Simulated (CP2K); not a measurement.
# AlClF2 (SMILES [F][Al]([F])[Cl]): SOS-MP2/6-311G(d,p) (density fitting, minimax 0, ngrids 5, quadrature points 8), part 2 of 2

CP2K 2026.2. The steps go on from the part before.

## (3) The triplet, same level

Contents of qs.inp:

```
&FORCE_EVAL
   METHOD Quickstep
   &DFT
      BASIS_SET_FILE_NAME ./6_311gss.basis
      POTENTIAL_FILE_NAME POTENTIAL
      AUTO_BASIS RI_AUX MEDIUM
      SORT_BASIS EXP
      MULTIPLICITY 3
      UNRESTRICTED_KOHN_SHAM T
      &QS
         METHOD GAPW
         EPS_DEFAULT 1.0E-10
      &END QS
      &MGRID
         CUTOFF 220
         REL_CUTOFF 60
         NGRIDS 5
      &END MGRID
      &POISSON
         PERIODIC NONE
         POISSON_SOLVER WAVELET
      &END POISSON
      &SCF
         SCF_GUESS ATOMIC
         EPS_SCF 1.0E-07
         MAX_SCF 60
         ADDED_MOS 3
         &DIAGONALIZATION
            ALGORITHM STANDARD
         &END DIAGONALIZATION
         &MIXING
            METHOD DIRECT_P_MIXING
            ALPHA 0.4
         &END MIXING
      &END SCF
      &XC
         &XC_FUNCTIONAL NONE
         &END XC_FUNCTIONAL
         &HF
            FRACTION 1
            &SCREENING
               EPS_SCHWARZ 1.0E-09
            &END SCREENING
            &MEMORY
               MAX_MEMORY 1050
            &END MEMORY
         &END HF
         &WF_CORRELATION
            &RI_SOS_MP2
               QUADRATURE_POINTS 8
            &END RI_SOS_MP2
            SCALE_S 1.3
            MEMORY 900
            &INTEGRALS
               ERI_METHOD OS
            &END INTEGRALS
            &LOW_SCALING
            &END LOW_SCALING
         &END WF_CORRELATION
      &END XC
      &PRINT
         &MOMENTS
            PERIODIC F
            REFERENCE COM
            MAX_MOMENT 1
         &END MOMENTS
         &MO ON
            ENERGIES T
            OCCUPATION_NUMBERS T
            NDIGITS 6
            &EACH
               QS_SCF 0
            &END EACH
            ADD_LAST NUMERIC
         &END MO
         &HIRSHFELD OFF
         &END HIRSHFELD
      &END PRINT
   &END DFT
   &SUBSYS
      &CELL
         ABC 9.6 9.6 9.6
         PERIODIC NONE
      &END CELL
      &COORD
         SCALED T
         F    0.62172812   0.61013177   0.61396875
         Al   0.52506979   0.52966198   0.49979479
         F    0.54634167   0.36267552   0.47706250
         Cl   0.37827188   0.63732448   0.38603125
      &END COORD
      &KIND F
         BASIS_SET 6-311Gss
         POTENTIAL ALL
      &END KIND
      &KIND Al
         BASIS_SET 6-311Gss
         POTENTIAL ALL
      &END KIND
      &KIND Cl
         BASIS_SET 6-311Gss
         POTENTIAL ALL
      &END KIND
   &END SUBSYS
&END FORCE_EVAL
&GLOBAL
   PROJECT qs
   RUN_TYPE ENERGY
   PRINT_LEVEL MEDIUM
&END GLOBAL
```

Started as:

```bash
$ OMP_NUM_THREADS=1 cp2k.psmp qs.inp > qs.out
```

Log:

```text
CP2K| version string:                                       CP2K version 2026.2
 CP2K| Input file name                                                    qs.inp

 GLOBAL| Basis set file name                                    ./6_311gss.basis
 GLOBAL| Potential file name                                           POTENTIAL
 GLOBAL| Coordinate file name                                      __STD_INPUT__
 GLOBAL| Method name                                                        CP2K
 GLOBAL| Project name                                                         qs
 GLOBAL| Run type                                                         ENERGY
 GLOBAL| FFT library                                                       FFTW3
 GLOBAL| Diagonalization library                                       ScaLAPACK
 GLOBAL| Global print level                                               MEDIUM
 GLOBAL| Total number of message passing processes                             1
 GLOBAL| Number of threads for this process                                    1
 GLOBAL| CPU model name                          Intel(R) Xeon(R) Platinum 8488C

 CELL| Volume [angstrom^3]:                                           884.736000
 CELL| Vector a [angstrom]:       9.600     0.000     0.000   |a| =     9.600000
 CELL| Vector b [angstrom]:       0.000     9.600     0.000   |b| =     9.600000
 CELL| Vector c [angstrom]:       0.000     0.000     9.600   |c| =     9.600000
 CELL| Angle (b,c), alpha [degree]:                                    90.000000
 CELL| Angle (a,c), beta  [degree]:                                    90.000000
 CELL| Angle (a,b), gamma [degree]:                                    90.000000
 CELL| Numerically orthorhombic:                                             YES
 CELL| Periodicity                                                          NONE

 GENERATE|  Preliminary Number of Bonds generated:                             0
 GENERATE|  Achieved consistency in connectivity generation.

 DFT| Spin unrestricted (spin-polarized) Kohn-Sham calculation               UKS
 DFT| Multiplicity                                                             3
 DFT| Number of spin states                                                    2
 DFT| Charge                                                                   0
 DFT| Self-interaction correction (SIC)                                       NO
 DFT| Cutoffs: density                                              1.000000E-10
 DFT|          gradient                                             1.000000E-10
 DFT|          tau                                                  1.000000E-10
 DFT|          cutoff_smoothing_range                               0.000000E+00
 DFT| XC density smoothing                                                  NONE
 DFT| XC derivatives                                                          PW

 FUNCTIONAL| NO EXCHANGE-CORRELATION FUNCTIONAL USED.

 QS| Method:                                                                GAPW
 QS| Density plane wave grid type                        NON-SPHERICAL FULLSPACE
 QS| Number of grid levels:                                                    5
 QS| Density cutoff [a.u.]:                                                110.0
 QS| Multi grid cutoff [a.u.]: 1) grid level                               110.0
 QS|                           2) grid level                                36.7
 QS|                           3) grid level                                12.2
 QS|                           4) grid level                                 4.1
 QS|                           5) grid level                                 1.4
 QS| Grid level progression factor:                                          3.0
 QS| Relative density cutoff [a.u.]:                                        30.0
 QS| Interaction thresholds: eps_pgf_orb:                                1.0E-05
 QS|                         eps_filter_matrix:                          0.0E+00
 QS|                         eps_core_charge:                            1.0E-12
 QS|                         eps_rho_gspace:                             1.0E-10
 QS|                         eps_rho_rspace:                             1.0E-10
 QS|                         eps_gvg_rspace:                             1.0E-05
 QS|                         eps_ppl:                                    1.0E-02
 QS|                         eps_ppnl:                                   1.0E-07
 QS| GAPW|      One center basis from orbital basis primitives
 QS| GAPW|                   eps_fit:                                    1.0E-04
 QS| GAPW|                   eps_iso:                                    1.0E-12
 QS| GAPW|                   eps_svd:                                    1.0E-08
 QS| GAPW|                   eps_cpc:                                    1.0E-10
 QS| GAPW|   atom-r-grid: quadrature:                                     GC_LOG
 QS| GAPW|      atom-s-grid:  max l :                                          4
 QS| GAPW|      max_l_rho0 :                                                   2

 ATOMIC KIND INFORMATION

  1. Atomic kind: F                                     Number of atoms:       2

     Orbital Basis Set                                                  6-311Gss

       Number of orbital shell sets:                                           5
       Number of orbital shells:                                               8
       Number of primitive Cartesian functions:                               12
[... 222 lines left out ...]
  Step     Update method      Time    Convergence         Total energy    Change
[... 33 lines left out ...]
  *** SCF run converged in    30 steps ***
[... 10 lines left out ...]
  Core Hamiltonian energy:                                   -407.68919332533426
  Hartree energy:                                              78.18313072005296
  Exchange-correlation energy:                                  0.00000000000000
  Hartree-Fock Exchange energy:                               -66.08227405712134
[... 4 lines left out ...]
  Total energy:                                              -900.31878170004666
[... 45 lines left out ...]
  Dipoles are based on the traditional operator.
  Dipole moment [Debye]
[... 17 lines left out ...]
  GREENX MINIMAX_INFO| Frequency grid (scaled):      Weights           Abscissas
[... 5 lines left out ...]
  GREENX MINIMAX_INFO| Time grid (scaled):           Weights           Abscissas
[... 6 lines left out ...]
  MINIMAX_INFO| Minimax params (time grid, scaled):  Weights           Abscissas
[... 75 lines left out ...]
  RPA_LOW_SCALING_INFO| Info for time point   1
     Execution time (s):                                                     0.7
     Occupancy of D occ:                                      7.7E+03 / 100.000%
     Occupancy of D virt:                                     7.7E+03 / 100.000%
     Occupancy of 3c ints:                                    3.7E+06 /  97.163%
     Occupancy of M occ:                                      3.9E+06 / 100.000%
     Occupancy of M virt:                                     3.9E+06 / 100.000%

  RPA_LOW_SCALING_INFO| Info for time point   2
     Execution time (s):                                                     0.6
     Occupancy of D occ:                                      7.7E+03 / 100.000%
     Occupancy of D virt:                                     7.7E+03 / 100.000%
     Occupancy of 3c ints:                                    3.7E+06 /  97.163%
     Occupancy of M occ:                                      3.9E+06 / 100.000%
     Occupancy of M virt:                                     3.9E+06 / 100.000%

  RPA_LOW_SCALING_INFO| Info for time point   3
     Execution time (s):                                                     0.7
     Occupancy of D occ:                                      7.7E+03 / 100.000%
     Occupancy of D virt:                                     7.7E+03 / 100.000%
     Occupancy of 3c ints:                                    3.7E+06 /  97.163%
     Occupancy of M occ:                                      3.9E+06 / 100.000%
     Occupancy of M virt:                                     3.9E+06 / 100.000%

  RPA_LOW_SCALING_INFO| Info for time point   4
     Execution time (s):                                                     0.7
     Occupancy of D occ:                                      7.7E+03 / 100.000%
     Occupancy of D virt:                                     7.7E+03 / 100.000%
     Occupancy of 3c ints:                                    3.7E+06 /  97.163%
     Occupancy of M occ:                                      3.9E+06 / 100.000%
     Occupancy of M virt:                                     3.9E+06 / 100.000%

  RPA_LOW_SCALING_INFO| Info for time point   5
     Execution time (s):                                                     0.7
     Occupancy of D occ:                                      7.7E+03 / 100.000%
     Occupancy of D virt:                                     7.7E+03 / 100.000%
     Occupancy of 3c ints:                                    3.7E+06 /  97.163%
     Occupancy of M occ:                                      3.9E+06 / 100.000%
     Occupancy of M virt:                                     3.9E+06 / 100.000%

  RPA_LOW_SCALING_INFO| Info for time point   6
     Execution time (s):                                                     0.7
     Occupancy of D occ:                                      7.7E+03 / 100.000%
     Occupancy of D virt:                                     7.7E+03 / 100.000%
     Occupancy of 3c ints:                                    3.7E+06 /  97.163%
     Occupancy of M occ:                                      3.9E+06 / 100.000%
     Occupancy of M virt:                                     3.9E+06 / 100.000%

  RPA_LOW_SCALING_INFO| Info for time point   7
     Execution time (s):                                                     0.7
     Occupancy of D occ:                                      7.7E+03 / 100.000%
     Occupancy of D virt:                                     7.7E+03 / 100.000%
     Occupancy of 3c ints:                                    3.7E+06 /  97.163%
     Occupancy of M occ:                                      3.9E+06 / 100.000%
     Occupancy of M virt:                                     3.9E+06 / 100.000%

  RPA_LOW_SCALING_INFO| Info for time point   8
     Execution time (s):                                                     0.7
     Occupancy of D occ:                                      7.7E+03 / 100.000%
     Occupancy of D virt:                                     7.7E+03 / 100.000%
     Occupancy of 3c ints:                                    3.7E+06 /  97.163%
     Occupancy of M occ:                                      3.9E+06 / 100.000%
     Occupancy of M virt:                                     3.9E+06 / 100.000%

  Total MP2 Time=                                                      12.237345
  MP2 Energy SO component (singlet) =                          -0.57645966749054
  Scaling factor SO                 =                           1.30000000000000
  Second order perturbation energy  =                          -0.74939756773770

 ENERGY| Total FORCE_EVAL ( QS ) energy [hartree]           -901.068179267784330

 MEMORY| Estimated peak process memory [MiB]                                 666

 -------------------------------------------------------------------------------
 ----                             MULTIGRID INFO                            ----
 -------------------------------------------------------------------------------
 count for grid        1:         311570          cutoff [a.u.]          110.00
 count for grid        2:          12972          cutoff [a.u.]           36.67
 count for grid        3:           6851          cutoff [a.u.]           12.22
 count for grid        4:            934          cutoff [a.u.]            4.07
 count for grid        5:             25          cutoff [a.u.]            1.36
 total gridlevel count  :         332352

 -------------------------------------------------------------------------------
 -                                                                             -
 -                                T I M I N G                                  -
 -                                                                             -
 -------------------------------------------------------------------------------
 SUBROUTINE                       CALLS  ASD         SELF TIME        TOTAL TIME
                                MAXIMUM       AVERAGE  MAXIMUM  AVERAGE  MAXIMUM
 CP2K                                 1  1.0    0.013    0.013   47.604   47.604
 qs_energies                          1  2.0    0.000    0.000   47.350   47.350
 scf_env_do_scf                       1  3.0    0.000    0.000   34.923   34.923
 scf_env_do_scf_inner_loop           30  4.0    0.002    0.002   34.923   34.923
 qs_ks_update_qs_env                 30  5.0    0.000    0.000   31.350   31.350
 rebuild_ks_matrix                   30  6.0    0.000    0.000   31.348   31.348
 qs_ks_build_kohn_sham_matrix        30  7.0    0.005    0.005   31.348   31.348
 hfx_ks_matrix                       30  8.0    0.001    0.001   23.570   23.570
 integrate_four_center               30  9.0    0.007    0.007   23.566   23.566
 integrate_four_center_main          30 10.0    0.003    0.003   21.248   21.248
 integrate_four_center_bin           30 11.0   21.245   21.245   21.245   21.245
 mp2_main                             1  3.0    0.000    0.000   12.241   12.241
 mp2_gpw_main                         1  4.0    0.000    0.000   12.237   12.237
 rpa_ri_compute_en                    1  5.0    0.000    0.000   11.561   11.561
 rpa_num_int                          1  6.0    0.000    0.000   11.561   11.561
 -------------------------------------------------------------------------------

 -------------------------------------------------------------------------------
```

Run time: 49 s. Hardware: 1 thread of Intel Xeon Platinum 8488C (Sapphire Rapids), shared host; peak memory 0.65 GiB.

## (4) Results

What follows sums up all 2 parts.

At SOS-MP2/6-311G** (density fitting, minimax 0, ngrids 5, quadrature points 8):

| quantity | value |
| --- | --- |
| singlet: total energy | -901.34684 Eh |
| singlet: dipole moment (of the density that the program reports) | 0.21 D |
| singlet: HOMO energy (Hartree–Fock orbitals) | -13.47 eV |
| singlet: LUMO energy (Hartree–Fock orbitals) | 1.67 eV |
| singlet: HOMO–LUMO gap (Hartree–Fock orbitals) | 15.15 eV |
| singlet: correlation energy | -762.0 mEh |
| triplet: total energy | -901.06818 Eh |
| triplet: dipole moment (of the density that the program reports) | 5.54 D |
| triplet: HOMO energy (Hartree–Fock orbitals) (highest over α and β) | -5.04 eV |
| triplet: LUMO energy (Hartree–Fock orbitals) (lowest over α and β) | -4.27 eV |
| triplet: correlation energy | -749.4 mEh |
| triplet: ⟨S²⟩ of the reference determinant | 2.009 |
| vertical energy of the triplet above the singlet | 7.583 eV |

In words: At this shape the triplet lies 7.58 eV (732 kJ/mol) above the singlet.
